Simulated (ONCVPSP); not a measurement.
# Pseudopotential generation for molybdenum: ONCV, PBE

Task: generate the file, and judge it by its errors in other configurations, its logarithmic derivatives, its ghosts and its cutoff.

Program: ONCVPSP 4.0.1.1 (patched build). Reference atom: PBE, scalar-relativistic, spherical and spin-unpolarised. All values are calculated.

## 1. The design

The settings as typed:

* element: molybdenum (Mo, Z = 42)
* type: optimised norm-conserving Vanderbilt (ONCV)
* frozen core: [Ar] 3d10
* valence charge: 14
* reference configuration: 4s2 4p6 4d5 5s1
* partial waves: 4s+5s: rc 1.85 bohr, ncon 4, nbas 8, qcut 5.4 1/bohr, 2 projectors; 4p: rc 1.80 bohr, ncon 4, nbas 8, qcut 9.4 1/bohr, 2 projectors, debl 1.2 Ha; 4d: rc 1.70 bohr, ncon 5, nbas 10, qcut 5.7 1/bohr, 1 projector
* local potential: polynomial inside 1.15 bohr (lpopt 5, dvloc0 3 Ha)
* core correction: polynomial model core, fcfact 0.75

The nodes and maxima of the atom's own shells, from an earlier all-electron run, set the scale for the radii.

All-electron outer shells of the reference configuration (PBE, scalar-relativistic, ld1.x):

| shell | level (eV) | outermost node (bohr) | outermost maximum (bohr) |
| --- | --- | --- | --- |
| 3d | -220.98 | – | 0.32 |
| 4s | -64.35 | 0.51 | 0.99 |
| 4p | -38.49 | 0.52 | 1.08 |
| 5s | -4.09 | 1.34 | 2.93 |
| 4d | -3.75 | 0.53 | 1.38 |
| 5p | -1.04 | 1.54 | 4.11 |

## 2. Generating the potential

File Mo.dat:

```
# ATOM AND REFERENCE CONFIGURATION
# atsym  z   nc   nv     iexc    psfile
  Mo 42.00    6    4        4      upf
#
#   n    l    f
    1    0    2.00
    2    0    2.00
    2    1    6.00
    3    0    2.00
    3    1    6.00
    3    2   10.00
    4    0    2.00
    4    1    6.00
    4    2    5.00
    5    0    1.00
#
# PSEUDOPOTENTIAL AND OPTIMIZATION
# lmax
    2
#
#   l,   rc,      ep,       ncon, nbas, qcut
    0    1.85    0.00    4    8    5.40
    1    1.80    0.00    4    8    9.40
    2    1.70    0.00    5   10    5.70
#
# LOCAL POTENTIAL
# lloc, lpopt,  rc(5),   dvloc0
    4    5    1.15    3.00
#
# VANDERBILT-KLEINMAN-BYLANDER PROJECTORs
# l, nproj, debl
    0    2    3.80
    1    2    1.20
    2    1    3.40
#
# MODEL CORE CHARGE
# icmod, fcfact, rcfact
    1    0.75    0.00
#
# LOG DERIVATIVE ANALYSIS
# epsh1, epsh2, depsh
   -4.00    5.00    0.02
#
# OUTPUT GRID
# rlmax, drl
    6.00    0.01
#
# TEST CONFIGURATIONS
# ncnf
    4
# nvcnf
#   n    l    f
    4
    4    0    2.00
    4    1    6.00
    4    2    5.00
    5    0    0.00
#
    4
    4    0    2.00
    4    1    6.00
    4    2    4.00
    5    0    0.00
#
    4
    4    0    2.00
    4    1    6.00
    4    2    3.00
    5    0    0.00
#
    4
    4    0    2.00
    4    1    6.00
    4    2    5.00
    5    0    0.50
#
```

On the command line:

```
$ oncvpsp.x < Mo.dat > Mo.out
```

Output in Mo.out (without the consistency checks and plot data):

```text
ONCVPSP  (Optimized Norm-Conservinng Vanderbilt PSeudopotential)
scalar-relativistic version 4.0.1.1, modified

#   n    l    f        energy (Ha)
    1    0    2.00    -7.2847040E+02
    2    0    2.00    -1.0288456E+02
    2    1    6.00    -9.1975058E+01
    3    0    2.00    -1.7512271E+01
    3    1    6.00    -1.3936975E+01
    3    2   10.00    -8.1208295E+00
    4    0    2.00    -2.3647141E+00
    4    1    6.00    -1.4143201E+00
    4    2    5.00    -1.3792070E-01
    5    0    1.00    -1.5018184E-01

Reference configufation results
  iterations    29
  all-electron total energy (Ha)   -4.04861934D+03

Begin loop to  construct optimized pseudo wave functions
and semi-local pseudopoentials for all angular momenta

Calculating optimized projector #   1

 for l=   0

    Fraction of norm inside rc  0.958303
    Optimizing pswf for qcut=   5.41 a_B^-1,  ecut=  14.64 Ha
    Residual kinetic energy error=  9.65D-05 Ha

    Energy error per electron        Cutoff
         Ha          eV             Ha
         0.01000     0.27211        4.48
         0.00100     0.02721       11.16
         0.00010     0.00272       14.78
         0.00001     0.00027       49.08

Calculating optimized projector #   2

 for l=   0

    Fraction of norm inside rc  0.058104
    Optimizing pswf for qcut=   5.41 a_B^-1,  ecut=  14.64 Ha
    Residual kinetic energy error=  9.24D-05 Ha

    Energy error per electron        Cutoff
         Ha          eV             Ha
         0.01000     0.27211        3.63
         0.00100     0.02721       10.41
         0.00010     0.00272       14.55
         0.00001     0.00027       41.79

WARNING wellstate: negative energy specified for n= 5 l=  1
WARNING scattering state with energy  0.25000000
WARNING will be used for the first projector

   Wellstate for l =  1  n =  5
     eigenvalue =   0.2500
     asymptotic potential =   0.7500
     half-point radius =  3.7932

Calculating optimized projector #   1

 for l=   1

    Fraction of norm inside rc  0.889256
    Optimizing pswf for qcut=   9.41 a_B^-1,  ecut=  44.25 Ha
    Residual kinetic energy error=  1.24D-08 Ha

    Energy error per electron        Cutoff
         Ha          eV             Ha
         0.01000     0.27211        9.16
         0.00100     0.02721       20.07
         0.00010     0.00272       26.96
         0.00001     0.00027       32.10

Calculating optimized projector #   2

 for l=   1

    Fraction of norm inside rc  0.085710
    Optimizing pswf for qcut=   9.41 a_B^-1,  ecut=  44.25 Ha
    Residual kinetic energy error=  5.12D-09 Ha

    Energy error per electron        Cutoff
         Ha          eV             Ha
         0.01000     0.27211        8.06
         0.00100     0.02721       16.87
         0.00010     0.00272       26.29
         0.00001     0.00027       32.24

Calculating optimized projector #   1

 for l=   2

    Fraction of norm inside rc  0.468677
    Optimizing pswf for qcut=   5.71 a_B^-1,  ecut=  16.31 Ha
    Residual kinetic energy error=  2.06D-03 Ha

    Energy error per electron        Cutoff
         Ha          eV             Ha
         0.01000     0.27211       13.22
         0.00100     0.02721       18.72
         0.00010     0.00272      105.58
         0.00001     0.00027      128.46

Construct Vanderbilt / Kleinmman-Bylander projectors

B matrix Hermiticity error, ll=   0
   1   2    1.8471E-04

  Orthonormal projector coefficients  7.6717E+00  1.4385E+00

B matrix Hermiticity error, ll=   1
   1   2    1.7187E-04

  Orthonormal projector coefficients  5.6877E+00  9.0148E-01

Model core correction analysis
  based on d2Exc/dn_idn_j

d2excae - all-electron derivatives

   -3.410307D-02   -2.987087D-02   -1.395155D-02   -1.287505D-03
   -2.996722D-02   -2.768990D-02   -1.441366D-02   -9.463133D-04
   -1.444268D-02   -1.499170D-02   -9.915101D-03   -3.563398D-04
   -1.603943D-03   -1.421173D-03   -8.792199D-04   -1.302555D-04

d2excps - pseudofunction derivatives with no core correction

   -4.564840D-02   -3.241095D-02   -1.395956D-02   -2.394784D-03
   -3.250782D-02   -3.027041D-02   -1.531656D-02   -1.173423D-03
   -1.445106D-02   -1.589532D-02   -1.037641D-02   -3.648483D-04
   -2.712892D-03   -1.648845D-03   -8.884353D-04   -2.181969D-04

rms 2nd derivative error    3.135205E-03

Polynomial model core charge

d2excps - pseudofunction derivatives with core correction

   -2.805713D-02   -2.657397D-02   -1.301717D-02   -9.695183D-04
   -2.666998D-02   -2.753980D-02   -1.494588D-02   -7.075442D-04
   -1.350809D-02   -1.552388D-02   -1.043376D-02   -2.758765D-04
   -1.285878D-03   -1.182344D-03   -7.988190D-04   -1.039908D-04

rms 2nd derivative error    1.956227E-03

Pseudoatom total energy  -68.619695

Diagnostic tests using Vanderbilt-Kleinman-Bylander pseudopotentials
  1 or more projectors used as specified by nproj input data

   l    rcore       rmatch      e in        delta e   norm test  slope test

   0   1.8581646   1.9145825  -2.3647141   0.0000017   1.0001445   1.0001339
   0   1.8581646   1.9145825  -0.1501818   0.0000021   1.0000279   1.0000226

   1   1.8034092   1.8581646  -1.4143201  -0.0000012   1.0001150   1.0001212
   1   1.8034092   1.8581646   0.2500000   0.0000128   1.0002408   1.0002408

   2   1.7088834   1.7607689  -0.1379207   0.0000012   1.0000023   1.0000059

 Testing for bound ghosts
   n   l    E NL Schr. Eq   E Basis Diag.   E Cutoff

   1   0       -2.364712       -2.364710     76.64
   2   0       -0.150180       -0.102730     76.64

   2   1       -1.414321       -1.414313     93.43

   3   2       -0.137920       -0.128315    151.54

 Testing for highly-localized positive-energy ghosts
       l    <radius>/rc     E Basis Diag.   E Cutoff

       0        0.961789        4.822338     76.64  WARNING - GHOST(+)

Test configuration 0

   n   l     f        eae           eps        diff
   1   0  2.0000 -728.47039780
   2   0  2.0000 -102.88456092
   2   1  6.0000  -91.97505839
   3   0  2.0000  -17.51227143
   3   1  6.0000  -13.93697492
   3   2 10.0000   -8.12082945
   4   0  2.0000   -2.36471407   -2.36471234    1.73D-06
   4   1  6.0000   -1.41432009   -1.41432130   -1.21D-06
   4   2  5.0000   -0.13792070   -0.13791951    1.18D-06
   5   0  1.0000   -0.15018184   -0.15017975    2.09D-06

    Total energies and differences
      AE_ref= -4.04861934D+03  AE_tst= -4.04861934D+03  dif=  0.00D+00
      PS_ref= -6.86196949D+01  PS_tst= -6.86196949D+01  dif= -2.84D-14
      PSP excitation error=  2.84D-14

Test configuration 1

   n   l     f        eae           eps        diff
   1   0  2.0000 -728.71926635
   2   0  2.0000 -103.12951684
   2   1  6.0000  -92.22026278
   3   0  2.0000  -17.75824307
   3   1  6.0000  -14.18292710
   3   2 10.0000   -8.36647840
   4   0  2.0000   -2.61340332   -2.61502801   -1.62D-03
   4   1  6.0000   -1.66434364   -1.66486979   -5.26D-04
   4   2  5.0000   -0.38270971   -0.38266145    4.83D-05

    Total energies and differences
      AE_ref= -4.04861934D+03  AE_tst= -4.04836612D+03  dif=  2.53D-01
      PS_ref= -6.86196949D+01  PS_tst= -6.83663681D+01  dif=  2.53D-01
      PSP excitation error= -1.11D-04

Test configuration 2

   n   l     f        eae           eps        diff
   1   0  2.0000 -729.15509199
   2   0  2.0000 -103.56975447
   2   1  6.0000  -92.66017218
   3   0  2.0000  -18.19629598
   3   1  6.0000  -14.62097519
   3   2 10.0000   -8.80496008
   4   0  2.0000   -3.04115194   -3.04194684   -7.95D-04
   4   1  6.0000   -2.08554804   -2.08569000   -1.42D-04
   4   2  4.0000   -0.76537044   -0.76528380    8.66D-05

    Total energies and differences
      AE_ref= -4.04861934D+03  AE_tst= -4.04779792D+03  dif=  8.21D-01
      PS_ref= -6.86196949D+01  PS_tst= -6.77982253D+01  dif=  8.21D-01
      PSP excitation error= -5.13D-05

Test configuration 3

   n   l     f        eae           eps        diff
   1   0  2.0000 -729.67518224
   2   0  2.0000 -104.09668637
   2   1  6.0000  -93.18668284
   3   0  2.0000  -18.71737570
   3   1  6.0000  -15.14202315
   3   2 10.0000   -9.32684735
   4   0  2.0000   -3.53901479   -3.53879632    2.18D-04
   4   1  6.0000   -2.57322110   -2.57253288    6.88D-04
   4   2  3.0000   -1.20928239   -1.20877018    5.12D-04

    Total energies and differences
      AE_ref= -4.04861934D+03  AE_tst= -4.04681509D+03  dif=  1.80D+00
      PS_ref= -6.86196949D+01  PS_tst= -6.68156158D+01  dif=  1.80D+00
      PSP excitation error=  1.67D-04

Test configuration 4

   n   l     f        eae           eps        diff
   1   0  2.0000 -728.58846405
   2   0  2.0000 -103.00082049
   2   1  6.0000  -92.09143347
   3   0  2.0000  -17.62903498
   3   1  6.0000  -14.05373026
   3   2 10.0000   -8.23744190
   4   0  2.0000   -2.48292620   -2.48363804   -7.12D-04
   4   1  6.0000   -1.53327375   -1.53350130   -2.28D-04
   4   2  5.0000   -0.25501703   -0.25498605    3.10D-05
   5   0  0.5000   -0.25206680   -0.25211761   -5.08D-05

    Total energies and differences
      AE_ref= -4.04861934D+03  AE_tst= -4.04851913D+03  dif=  1.00D-01
      PS_ref= -6.86196949D+01  PS_tst= -6.85194499D+01  dif=  1.00D-01
      PSP excitation error= -3.34D-05
```

Run time: 5.2 s. Hardware: 1 thread of Neoverse-N1, shared host.

The projector energies used in the p channel were -1.414, 0.250 Ha; the program set a typed value aside.

Partial waves on a coarse radial grid (AE all-electron, PS pseudo):

| r (bohr) | 4p AE | 4p PS | 4s AE | 4s PS |
| --- | --- | --- | --- | --- |
| 0.093 | 0.3236 | 0.0174 | 0.3719 | 0.1423 |
| 0.185 | -0.1482 | 0.0681 | -0.0398 | 0.2803 |
| 0.278 | -0.5029 | 0.1502 | -0.5376 | 0.4144 |
| 0.370 | -0.4784 | 0.2570 | -0.5429 | 0.5390 |
| 0.463 | -0.2176 | 0.3835 | -0.2225 | 0.6542 |
| 0.555 | 0.1154 | 0.5177 | 0.1882 | 0.7547 |
| 0.648 | 0.4310 | 0.6517 | 0.5615 | 0.8395 |
| 0.740 | 0.6802 | 0.7721 | 0.8354 | 0.9041 |
| 0.833 | 0.8579 | 0.8718 | 1.0086 | 0.9476 |
| 0.925 | 0.9647 | 0.9422 | 1.0903 | 0.9680 |
| 1.018 | 1.0138 | 0.9814 | 1.1023 | 0.9662 |
| 1.110 | 1.0175 | 0.9890 | 1.0648 | 0.9437 |
| 1.203 | 0.9884 | 0.9687 | 0.9950 | 0.9025 |
| 1.295 | 0.9380 | 0.9265 | 0.9083 | 0.8464 |
| 1.388 | 0.8736 | 0.8680 | 0.8131 | 0.7777 |
| 1.480 | 0.8030 | 0.8008 | 0.7185 | 0.7016 |
| 1.573 | 0.7293 | 0.7287 | 0.6268 | 0.6208 |
| 1.665 | 0.6574 | 0.6572 | 0.5427 | 0.5413 |
| 1.758 | 0.5877 | 0.5876 | 0.4657 | 0.4656 |
| 1.850 | 0.5230 | 0.5230 | 0.3979 | 0.3979 |
| 1.943 | 0.4627 | 0.4627 | 0.3377 | 0.3377 |
| 2.035 | 0.4083 | 0.4083 | 0.2859 | 0.2859 |
| 2.128 | 0.3587 | 0.3586 | 0.2408 | 0.2408 |
| 2.220 | 0.3146 | 0.3146 | 0.2026 | 0.2025 |
| 2.313 | 0.2750 | 0.2749 | 0.1696 | 0.1696 |
| 2.405 | 0.2402 | 0.2402 | 0.1420 | 0.1420 |

Densities times 4π (e/bohr³); a dash where the program caps the true core:

```
r (bohr)  pseudo valence  true core  model core
   0.093           5.105          –       224.4
   0.278           6.468          –       194.2
   0.463           8.717      173.5       108.9
   0.648            10.7      32.57       31.44
   0.833           11.04      5.291       5.291
   1.018           9.493     0.8448      0.8448
   1.203           6.895     0.1377      0.1377
   1.388            4.41    0.02315     0.02315
   1.573            2.67   0.004008    0.004008
   1.758           1.606  0.0007155   0.0007155
   1.943          0.9906   0.000131    0.000131
   2.128           0.636  2.447e-05   2.447e-05
   2.313          0.4262  4.639e-06   4.639e-06
```

## 3. Transferability, from the output's test configurations

The tests as a table, with energies relative to 4s2 4p6 4d5 5s1.

```tsv
valence configuration	charge	ΔE all-electron (eV)	error AE − PS (meV)
4s2 4p6 4d5 5s0	+1	6.890	-3.0
4s2 4p6 4d4 5s0	+2	22.352	-1.4
4s2 4p6 4d3 5s0	+3	49.096	+4.5
4s2 4p6 4d5 5s0.5	+0.5	2.727	-0.9
```

## 4. Does it scatter like the atom?

Taken from the files of the generation run. The phase is arctan(r·R′/R) of the radial function R, unwrapped, with energies in Ha. A pole is an energy at which the radial function vanishes at the test radius. The pseudo phase is shifted by a multiple of π to meet the all-electron one at the reference energy. Levels narrower than the energy grid can be missing from the poles. The last column is the largest difference on the grid between −0.5 and +0.5 Ha.

| channel | radius (bohr) | reference (Ha) | poles AE | poles PS | window around the reference with phases within 0.05 rad (Ha) | largest difference near zero (rad) |
| --- | --- | --- | --- | --- | --- | --- |
| s | 1.88 | -0.15 | -2.08, 4.93 | -2.08, 4.16 | below 4.2 | 0.000 |
| p | 1.83 | -1.41 | -0.86 | -0.86 | the whole range | 0.000 |
| d | 1.73 | -0.14 | 1.28 | 1.28 | the whole range | 0.000 |

Phases (rad) along the scan:

```
E (Ha)    s AE    s PS    p AE    p PS
 -3.98   1.236   1.235   1.263   1.263
 -3.50   1.141   1.141   1.212   1.212
 -3.02   0.840   0.839   1.126   1.126
 -2.54  -0.978  -0.978   0.935   0.935
 -2.06  -1.579  -1.579   0.253   0.253
 -1.58  -1.732  -1.732  -1.081  -1.081
 -1.10  -1.835  -1.835  -1.481  -1.481
 -0.62  -1.948  -1.948  -1.637  -1.637
 -0.14  -2.124  -2.124  -1.741  -1.741
  0.34  -2.476  -2.477  -1.844  -1.844
  0.82  -3.217  -3.222  -1.984  -1.984
  1.30  -3.939  -3.947  -2.234  -2.235
  1.78  -4.274  -4.283  -2.802  -2.804
  2.26  -4.435  -4.444  -3.674  -3.678
  2.74  -4.527  -4.539  -4.159  -4.162
  3.22  -4.588  -4.605  -4.370  -4.372
  3.70  -4.632  -4.659  -4.482  -4.484
  4.18  -4.667  -4.715  -4.552  -4.554
  4.66  -4.697  -4.815  -4.600  -4.603
```

## 5. Convergence and ghost test

From the same output: the cutoffs (Ha) at which the residual kinetic energy of the hardest occupied pseudo-wave falls to 1 and 0.1 mHa per electron are 20 Ha and 106 Ha.

The program's own ghost test: no bound ghost flagged; GHOST(+) flagged for s at 131.2 eV.

Cutoff (Ha) at which the first wave of each channel reaches a given error (Ha per electron):

```
  error     s     p      d
1.0e-02   4.5   9.2   13.2
3.2e-03   9.1  11.7   15.6
1.0e-03  11.2  20.1   18.7
3.2e-04  12.9  23.9   46.7
1.0e-04  14.8  27.0  105.6
3.2e-05  32.8  29.5  120.6
1.0e-05  49.1  32.1  128.5
```

## 6. Outcome

| quantity | value |
| --- | --- |
| cutoffs for 1 and 0.1 mHa per electron, occupied waves | 20 Ha and 106 Ha |
| bound ghosts | none found |
| GHOST(+) flags | s at 131 eV |
| largest test error (AE − PS) | +4.5 meV, for 4s2 4p6 4d3 5s0 |
| largest phase difference near zero energy, channels read | 0.000 rad |
| rms error of d²Exc/dn², without and with the model core | 3.14 and 1.96 mHa |
| projector energies reset by the program | p: -1.414, 0.250 Ha |

In words: The worst unpolarised test, 4s2 4p6 4d3 5s0, is off by 4.5 meV on 49.1 eV; by total energies transferability rates as very good. It counts as of middling hardness, with 20 Ha needed at the looser tolerance. The tighter tolerance needs 106 Ha, and converged work needs a cutoff nearer that. It is free of bound ghosts as far as tested. Near zero energy the phases of the channels with partial waves agree within 0.001 rad. The program also flags highly localised states, GHOST(+) (s). These are tests on the free atom; a crystal test is still owed.
